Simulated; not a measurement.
# Zr3Bi4: the cost of one run

Computed with an electronic-structure code (DFT PBE, scalar-relativistic, plane waves, PAW, unless a step's input says otherwise).

3 further runs of the same task are left out: 3 set aside as unsound or not needed.

## 1. The starting structure

Symmetry: R-3m, No. 166, trigonal system. The conventional cell has a = 3.442 Å, b = 3.442 Å, c = 25.404 Å, α = 90.00°, β = 90.00°, γ = 120.00°. Zr (site symmetry 3m) is surrounded by 7 N at 2.06 to 2.61 Å. Zr (site symmetry -3m) has 6 N at 2.29 Å as nearest neighbours. N (site symmetry 3m) has 6 Zr at 2.29 to 2.61 Å as nearest neighbours. N (site symmetry 3m) has 4 Zr at 2.06 to 2.29 Å as nearest neighbours.

Coordinates:

```
CELL_PARAMETERS angstrom
1.72108 0.99367 8.46799
-1.72108 0.99367 8.46799
0.00000 -1.98733 8.46799
ATOMIC_POSITIONS crystal
Zr 0.22211 0.22211 0.22211
Zr 0.77789 0.77789 0.77789
Zr 0.00000 0.00000 0.00000
N 0.62182 0.62182 0.62182
N 0.86789 0.86789 0.86789
N 0.13211 0.13211 0.13211
N 0.37818 0.37818 0.37818
```

It goes back to an entry of the Materials Project, which need not be the stable form.

It is the result of an earlier relaxation at this level (volume 12.41 Å³/atom; gap on the mesh: 1.06 eV).

## 2. Swap N → Bi

The start of Zr3Bi4: fractional positions of relaxed Zr3N4, cell scaled by 1.243, a guess from tabulated radii.

## 3. Quick check of gap, pressure and forces (Zr3Bi4)

input.yaml reads:

```yaml
crystal:
  lattice:
    - [2.1400042031, 1.2355320027, 10.5291721467]
    - [-2.1400042031, 1.2355320027, 10.5291721467]
    - [0.0, -2.4710640054, 10.5291721467]
  atoms:
    - { symbol: Zr, position: [0.2221093395, 0.2221093395, 0.2221093395] }
    - { symbol: Zr, position: [0.7778906605, 0.7778906605, 0.7778906605] }
    - { symbol: Zr, position: [0.0, 0.0, 0.0] }
    - { symbol: Bi, position: [0.6218242565, 0.6218242565, 0.6218242565] }
    - { symbol: Bi, position: [0.8678856504, 0.8678856504, 0.8678856504] }
    - { symbol: Bi, position: [0.1321143496, 0.1321143496, 0.1321143496] }
    - { symbol: Bi, position: [0.3781757435, 0.3781757435, 0.3781757435] }
basis:
  ecutwfc: 420
kpoints:
  mp_grid: { grid: [6, 6, 6] }
hamiltonian:
  xc: pbe
scf:
  occupations: { method: gaussian, width: 0.1 }
output:
  forces: true
  stress: true
  eigenvalues: true
```

On the command line:

```sh
$ dft run input.yaml --threads 2 --pin off --max-ram 5120MiB --backend cpu --events-out ev --progress --plain --runs-dir out
```

What time and memory should one allow on 2 threads of Intel Xeon at 2.50GHz (Skylake/Cascade Lake), shared host?

About 16 s, with a peak of 0.61 GiB.
